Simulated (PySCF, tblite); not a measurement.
**C₇H₆BrN₃: geometry, infrared bands and NMR shifts**

What infrared bands and NMR shifts should C₇H₆BrN₃ (`Cn1nnc2ccc(Br)cc21`) show?

Computed with tblite 0.8.0 and PySCF 2.14.0, with density-fitted response routines of our own, on a single molecule in the gas phase. Atoms count from 0, in the outputs and in this text.

## Step 1: The starting structure

17 atoms, charge 0, multiplicity 1; geometry from: force field or distance geometry start.

Bonds of the start (Å): C0–N1 1.46, N1–N2 1.31, N2–N3 1.36, N3–C4 1.36, C4–C5 1.38, C5–C6 1.39, C6–C7 1.38, C7–Br8 1.91, C7–C9 1.36, C9–C10 1.38, C10–N1 1.35, C10–C4 1.38, C0–H11 1.12, C0–H12 1.08, C0–H13 1.11, C5–H14 1.10, C6–H15 1.09, C9–H16 1.08.

## Step 2: Geometry optimisation with GFN2-xTB

What the job is given:

```
{"job": {"kind": "relax", "xc": "GFN2-xTB", "basis": "xTB"}, "charge": 0, "multiplicity": 1}
C      2.636000    -0.543500    -0.144700
N      1.572600     0.456800    -0.232100
N      1.696400     1.744700    -0.454000
N      0.466800     2.316700    -0.454200
C     -0.442600     1.340300    -0.188800
C     -1.820100     1.305000    -0.069600
C     -2.451700     0.099700     0.196400
C     -1.734000    -1.070300     0.344200
Br    -2.651500    -2.708600     0.706300
C     -0.376600    -1.027300     0.213400
C      0.266900     0.164900    -0.057400
H      2.310600    -1.496600    -0.625200
H      3.516300    -0.147500    -0.632400
H      2.796800    -0.804900     0.924600
H     -2.416000     2.219100    -0.168700
H     -3.540800     0.119100     0.305800
H      0.163900    -1.955700     0.326400
```

Run with:

```
> OMP_NUM_THREADS=1 python probes_run.py task.json out
```

This one command runs all jobs of the session in turn.

Output:

```text
step      E/eV     max force
  0    -839.98875    3.139
  1    -840.25121    0.902
  2    -840.29069    0.680
  3    -840.32921    0.459
  4    -840.34766    0.294
  5    -840.35674    0.212
  6    -840.36440    0.235
  7    -840.37038    0.161
  8    -840.37440    0.158
  9    -840.37857    0.189
 10    -840.38522    0.239
 11    -840.39449    0.309
 12    -840.40339    0.242
 13    -840.40912    0.174
 14    -840.41270    0.121
 15    -840.41589    0.188
 16    -840.41920    0.201
 17    -840.42242    0.134
 18    -840.42521    0.125
 19    -840.42719    0.114
 20    -840.42820    0.082
 21    -840.42858    0.043
 22    -840.42874    0.030
 23    -840.42886    0.025
 24    -840.42896    0.025
 25    -840.42903    0.026
 26    -840.42908    0.024
 27    -840.42913    0.019
 28    -840.42917    0.014
 29    -840.42921    0.016
 30    -840.42924    0.019
 31    -840.42927    0.021
 32    -840.42931    0.021
 33    -840.42936    0.020
 34    -840.42944    0.024
 35    -840.42956    0.035
 36    -840.42975    0.045
 37    -840.42998    0.050
 38    -840.43023    0.054
 39    -840.43053    0.054
 40    -840.43095    0.056
 41    -840.43148    0.065
 42    -840.43202    0.063
 43    -840.43248    0.058
 44    -840.43282    0.042
 45    -840.43207    0.161
 46    -840.43319    0.042
 47    -840.43334    0.031
 48    -840.43350    0.049
 49    -840.43359    0.012
 50    -840.43361    0.013
 51    -840.43365    0.011
 52    -840.43366    0.010
 53    -840.43368    0.008
```

Step by step: (not every step is listed)

```tsv
step	energy from step 0 (eV)	largest force (eV/Å)
0	0.0000	3.1390
1	-0.2625	0.9025
2	-0.3019	0.6801
3	-0.3405	0.4585
4	-0.3589	0.2945
5	-0.3680	0.2120
6	-0.3757	0.2353
7	-0.3816	0.1610
8	-0.3857	0.1580
12	-0.4146	0.2421
16	-0.4305	0.2010
20	-0.4394	0.0818
24	-0.4402	0.0246
28	-0.4404	0.0143
32	-0.4406	0.0208
36	-0.4410	0.0446
40	-0.4422	0.0557
44	-0.4441	0.0422
48	-0.4447	0.0491
49	-0.4448	0.0121
50	-0.4449	0.0127
51	-0.4449	0.0114
52	-0.4449	0.0099
53	-0.4449	0.0079
```

Distances of close pairs at the start and the end, largest changes first:

```tsv
bond	before (Å)	after (Å)	change (Å)
N2–N3	1.356	1.266	-0.090
C4–C10	1.379	1.419	+0.040
C0–N1	1.463	1.431	-0.032
N1–N2	1.313	1.338	+0.025
C0–H11	1.116	1.092	-0.024
C6–C7	1.381	1.403	+0.023
C0–H13	1.112	1.092	-0.021
C5–H14	1.096	1.077	-0.019
```

The end geometry stands in the next job.

## Step 3: Infrared spectrum with GFN2-xTB

What the job is given:

```
{"job": {"kind": "ir", "xc": "GFN2-xTB", "basis": "xTB"}, "charge": 0, "multiplicity": 1}
C      2.700874    -0.483017    -0.165286
N      1.545651     0.359505    -0.221482
N      1.638183     1.666484    -0.491129
N      0.495733     2.211946    -0.489960
C     -0.443646     1.266040    -0.210884
C     -1.832040     1.328820    -0.088116
C     -2.493282     0.163194     0.211958
C     -1.795325    -1.042049     0.382370
Br    -2.799304    -2.610525     0.790472
C     -0.427799    -1.146723     0.267971
C      0.239584     0.035035    -0.030879
H      2.629545    -1.278524    -0.909487
H      3.570034     0.136211    -0.376682
H      2.801244    -0.927958     0.826587
H     -2.356269     2.259591    -0.226053
H     -3.566668     0.159222     0.320726
H      0.086486    -2.085221     0.399962
```

Output:

```text
mode    cm-1     km/mol
  1      91.9      4.44
  2     110.7      4.57
  3     141.1      1.06
  4     150.2      2.59
  5     261.1      3.22
  6     263.6      4.90
  7     265.2      0.61
  8     319.0      0.58
  9     395.5      0.10
 10     460.9      0.03
 11     540.7      0.34
 12     566.0      0.05
 13     625.6      1.46
 14     642.1      0.15
 15     723.8      0.52
 16     764.8      1.94
 17     810.8     35.90
 18     819.8      7.28
 19     852.9      0.03
 20     899.7     13.81
 21     909.8      0.05
 22    1017.2     45.68
 23    1054.7      5.01
 24    1102.4      0.00
 25    1118.6     10.23
 26    1146.4      0.67
 27    1212.1      4.30
 28    1246.0     46.34
 29    1275.8     11.24
 30    1338.1    110.58
 31    1355.9     16.31
 32    1381.1      1.52
 33    1393.8      6.49
 34    1445.1     93.30
 35    1449.7     14.48
 36    1463.5      0.40
 37    1481.4     13.53
 38    1571.2      6.33
 39    1607.3     45.92
 40    2984.1     12.62
 41    2996.4     15.84
 42    3051.1      1.78
 43    3102.6      1.82
 44    3103.5     23.03
 45    3121.7      7.83
```

Which atoms move in the most intense modes:

```tsv
cm⁻¹	km/mol	atoms
811	35.9	H16 28 %, H15 21 %, H14 18 %
1017	45.7	N2 35 %, H12 26 %, C0 11 %
1246	46.3	N1 32 %, N2 15 %
1338	110.6	C4 19 %, C7 19 %, N1 15 %, N3 10 %
1356	16.3	C5 19 %, N2 13 %, N3 13 %, C9 13 %
1445	93.3	N3 17 %, N2 15 %, C9 14 %, C7 12 %
1607	45.9	C10 29 %, C5 20 %, C9 19 %, C4 15 %
3104	23.0	H15 45 %, H16 43 %
```

## Step 4: Nuclear shieldings: PBE0/pcSseg-1

Settings changed since step 3:

```diff
@@ -1,2 +1,2 @@
-{"job": {"kind": "ir", "xc": "GFN2-xTB", "basis": "xTB"}, "charge": 0, "multiplicity": 1}
+{"job": {"kind": "nmr", "xc": "PBE0", "basis": "pcSseg-1"}, "charge": 0, "multiplicity": 1}
 C      2.700874    -0.483017    -0.165286
```

Level: GIAO PBE0/pcSseg-1 NMR shielding, non-relativistic, gas phase.

Output:

```text
coarse grid: 73784 points
cycle   1  E = -3007.5496325664  dE =  1.163e+00  |g| = 8.300e-01  |ddm| = 4.573e+00
cycle   2  E = -3007.4589823451  dE =  9.065e-02  |g| = 8.881e-01  |ddm| = 1.288e+00
cycle   3  E = -3007.5739045307  dE = -1.149e-01  |g| = 4.169e-01  |ddm| = 1.090e+00
cycle   4  E = -3007.6112366143  dE = -3.733e-02  |g| = 9.009e-02  |ddm| = 4.173e-01
cycle   5  E = -3007.6127590088  dE = -1.522e-03  |g| = 2.535e-02  |ddm| = 1.085e-01
cycle   6  E = -3007.6129032153  dE = -1.442e-04  |g| = 6.200e-03  |ddm| = 2.955e-02
cycle   7  E = -3007.6129092851  dE = -6.070e-06  |g| = 2.468e-03  |ddm| = 8.508e-03
final grid: 156744 points
cycle   8  E = -3007.6129583188  dE =  3.815e-06  |g| = 4.611e-03  |ddm| = 7.403e-03
cycle   9  E = -3007.6129430320  dE =  1.529e-05  |g| = 8.994e-03  |ddm| = 1.388e-02
cycle  10  E = -3007.6129636933  dE = -2.066e-05  |g| = 4.593e-04  |ddm| = 9.243e-03
cycle  11  E = -3007.6129637430  dE = -4.974e-08  |g| = 6.339e-05  |ddm| = 4.450e-04
cycle  12  E = -3007.6129637441  dE = -1.039e-09  |g| = 2.062e-05  |ddm| = 9.871e-05
cycle  13  E = -3007.6129637442  dE = -8.367e-11  |g| = 4.546e-06  |ddm| = 2.132e-05
converged SCF energy = -3007.6129637442

GIAO shielding tensors (ppm)
atom      isotropic    diamagn.    paramagn.     s11        s22        s33       span
  0 C      152.401     245.270     -92.869    132.994    137.543    186.664     53.670
  1 N       31.360     337.486    -306.126   -116.205     95.474    114.811    231.016
  2 N     -153.605     312.664    -466.268   -404.924   -138.845     82.954    487.878
  3 N     -106.306     329.660    -435.966   -350.722   -155.076    186.879    537.602
  4 C       35.980     255.292    -219.312    -14.166     -3.559    125.665    139.831
  5 C       59.911     252.530    -192.618    -30.368     37.184    172.918    203.285
  6 C       54.988     249.329    -194.341    -41.719     52.664    154.019    195.738
  7 C       44.417     255.853    -211.436    -46.401     56.535    123.117    169.518
  8 Br    1981.620    3120.929   -1139.308   1482.983   1543.946   2917.933   1434.950
  9 C       70.406     250.243    -179.836    -11.788     64.734    158.274    170.062
 10 C       45.621     255.103    -209.481    -19.533      4.723    151.675    171.208
 11 H       27.641      29.013      -1.372     22.768     26.387     33.768     11.000
 12 H       26.640      28.189      -1.549     21.414     26.171     32.335     10.921
 13 H       27.640      29.002      -1.362     22.783     26.357     33.779     10.996
 14 H       23.346      28.929      -5.582     18.887     24.610     26.542      7.655
 15 H       23.914      29.539      -5.625     17.888     23.878     29.978     12.090
 16 H       23.788      31.079      -7.290     16.841     23.473     31.052     14.211
```

It took 55 s on 1 thread of Arm Neoverse V2, shared host; peak memory 1.1 GiB.

Shifts follow as δ = σ(reference) − σ, with reference shieldings (ppm) from runs at the same level and on the same kind of geometry: 1H TMS 31.72, 13C TMS 186.9, 15N NH3 267.7, 79Br HBr 2622. The references are single molecules in the gas phase, so shifts against H2O, NH3, PH3, H3PO4 or CFCl3 are not on the usual liquid scales and can be off by tens of ppm. Atoms listed in one row are averaged.

```tsv
atoms	environment	σ (ppm)	δ (ppm)	δ scaled to CDCl3
C4	ring-fusion aromatic carbon	36.0	150.9	145.4
C7	aromatic carbon bearing bromine	44.4	142.5	122.3
C10	ring-fusion aromatic carbon	45.6	141.3	136.0
C6	aromatic CH	55.0	131.9	126.9
C5	aromatic CH	59.9	127.0	122.1
C9	aromatic CH	70.4	116.5	111.8
C0	methyl carbon bonded to N	152.4	34.5	31.8
H14	hydrogen on an aromatic CH	23.35	8.37	8.00
H16	hydrogen on an aromatic CH	23.79	7.93	7.58
H15	hydrogen on an aromatic CH	23.91	7.80	7.46
H11, H12, H13	hydrogen on a methyl carbon bonded to N	27.31	4.41	4.26
N2	pyridine-type nitrogen of an azole	-153.6	421.3	–
N3	pyridine-type nitrogen of an azole	-106.3	374.0	–
N1	pyrrole-type ring nitrogen	31.4	236.4	–
Br8	bromine bonded to C	1982	640	–
```

The scaled column applies a straight-line fit of computed shieldings to shifts measured in CDCl3, with any fitted terms for Cl, Br or S neighbours (root-mean-square error 0.16 ppm for H, 1.9 ppm for C).

Charges from the same density, by scheme (e):

```tsv
atoms	Mulliken	IAO	Hirshfeld	ESP fit
C0	-0.04	-0.32	-0.05	-0.25
N1	-0.61	0.01	0.04	0.29
N2	0.02	-0.07	-0.05	-0.21
N3	-0.28	-0.19	-0.14	-0.42
C4	0.02	0.05	0.01	0.65
C5	-0.01	-0.14	-0.03	-0.62
C6	0.07	-0.17	-0.06	0.26
C7	-0.27	-0.05	0.00	-0.38
Br8	-0.09	0.01	-0.02	0.00
C9	0.16	-0.19	-0.07	-0.01
C10	0.33	0.04	0.03	-0.14
```

Mayer bond orders: C0–N1 0.92, N1–N2 1.17, N2–N3 1.55, N3–C4 1.26, C4–C5 1.34, C5–C6 1.51, C6–C7 1.29, C7–Br8 1.07, C7–C9 1.42, C9–C10 1.31, C10–N1 0.90, C10–C4 1.17.

Ring of atoms N1, N2, N3, C4, C10: NICS(0) -13.0, NICS(1) -13.6, NICS(1)zz -33.3 ppm (means of both faces).

Ring of atoms C4, C5, C6, C7, C9, C10: NICS(0) -10.4, NICS(1) -11.7, NICS(1)zz -27.9 ppm (means of both faces).

The fields below are evaluated on a grid from the run's orbitals.

Frontier orbitals at PBE0/pcSseg-1, with the share of their density that lies nearest to each atom:

```tsv
orbital	energy (eV)	lies on
HOMO	-7.15	Br8 24 %; C7, C9 about 15 % each; C5 9 %
LUMO	-1.54	N2 19 %; C5, C7, C9 about 15 % each; N3 8 %
```

ELF in a plane through or near 15 of the atoms.

Ten even steps from '0' (0.00) to '9' (1.00):
```
0000000000000000000000000000
0000000000000000012100000000
0000000000000000266642100000
0000000000000000488766520000
0000000000018940184554862000
0000000000069992062763873000
0000000000049996257448872000
0000001442005712824622210000
0000013454104733814722200000
0001898347664374167279992000
0004999868275564044179993000
0001999204751763736734760000
0000110157253624923630000000
0000001799482484479995000000
0000001788556771069998000000
0000000343059983029993000000
0000000000048872000100000000
0000000000002210000000000000
0000000000000000000000000000
0000000000000000000000000000
```
The map spans 12.4 Å across and 10.7 Å up, centred on the molecule. Atoms in the plane (x, y in Å): C0 (-2.7, 0.4), N1 (-1.5, -0.4), N2 (-1.6, -1.8), N3 (-0.5, -2.3), C4 (0.5, -1.3), C5 (1.9, -1.3), C6 (2.5, -0.1), C7 (1.8, 1.1), Br8 (2.8, 2.8), C9 (0.4, 1.2), C10 (-0.2, 0.0), H12 (-3.6, -0.3), H14 (2.4, -2.2), H15 (3.6, 0.0), H16 (-0.1, 2.1).

On the surface of density 0.002 e/bohr³ the electrostatic potential runs from -1.72 V near N3 to 1.42 V near H16.

## Step 5: Summary of results

| quantity | value |
| --- | --- |
| strongest single infrared mode (GFN2-xTB) | 1338 cm⁻¹, 111 km/mol |
| zero-point energy (GFN2-xTB) | 75.2 kcal/mol |
| 13C shifts against TMS (PBE0/pcSseg-1) | 150.9, 142.5, 141.3, 131.9, 127.0, 116.5, 34.5 ppm |
| 1H shifts against TMS (PBE0/pcSseg-1, means over atoms taken as alike) | 8.37, 7.93, 7.80, 4.41 ppm |
| 15N shifts against NH3 (PBE0/pcSseg-1) | 421.3, 374.0, 236.4 ppm |
| 79Br shifts against HBr (PBE0/pcSseg-1) | 640 ppm |
| surface potential, least and greatest | -1.72 V and 1.42 V |

What this shows: The optimisation took 53 steps and gained 0.445 eV; among the close pairs (by a distance rule), N2–N3 changed most, from 1.356 to 1.266 Å. All 45 modes are real, so the xTB geometry is a minimum. The strongest single mode, at 1338 cm⁻¹, is spread over several atoms, C4, C7, N1, N3 among them. GFN2-xTB is a fitted tight-binding method: band positions and strengths are rough. Its intensities can rank the bands wrongly. C7 stands next to heavy halogen, whose spin-orbit shielding this run leaves out, so the computed shift lies too far downfield, most of all for carbon beside Br or I. At PBE0/pcSseg-1: Shielding is most anisotropic at Br8 (span 1435 ppm, paramagnetic term -1139 ppm). NICS(1)zz of -33 ppm above the planar ring from N1 marks a diatropic (aromatic) ring current. NICS(1)zz of -28 ppm above the planar ring from C4 marks a diatropic (aromatic) ring current. By nearest atom (PBE0/pcSseg-1), the HOMO sits on Br8 24 %; C7, C9 about 15 % each and the LUMO on N2 19 %; C5, C7, C9 about 15 % each. Spin-orbit coupling is left out, which matters for shieldings and couplings at and beside the heavy atoms.
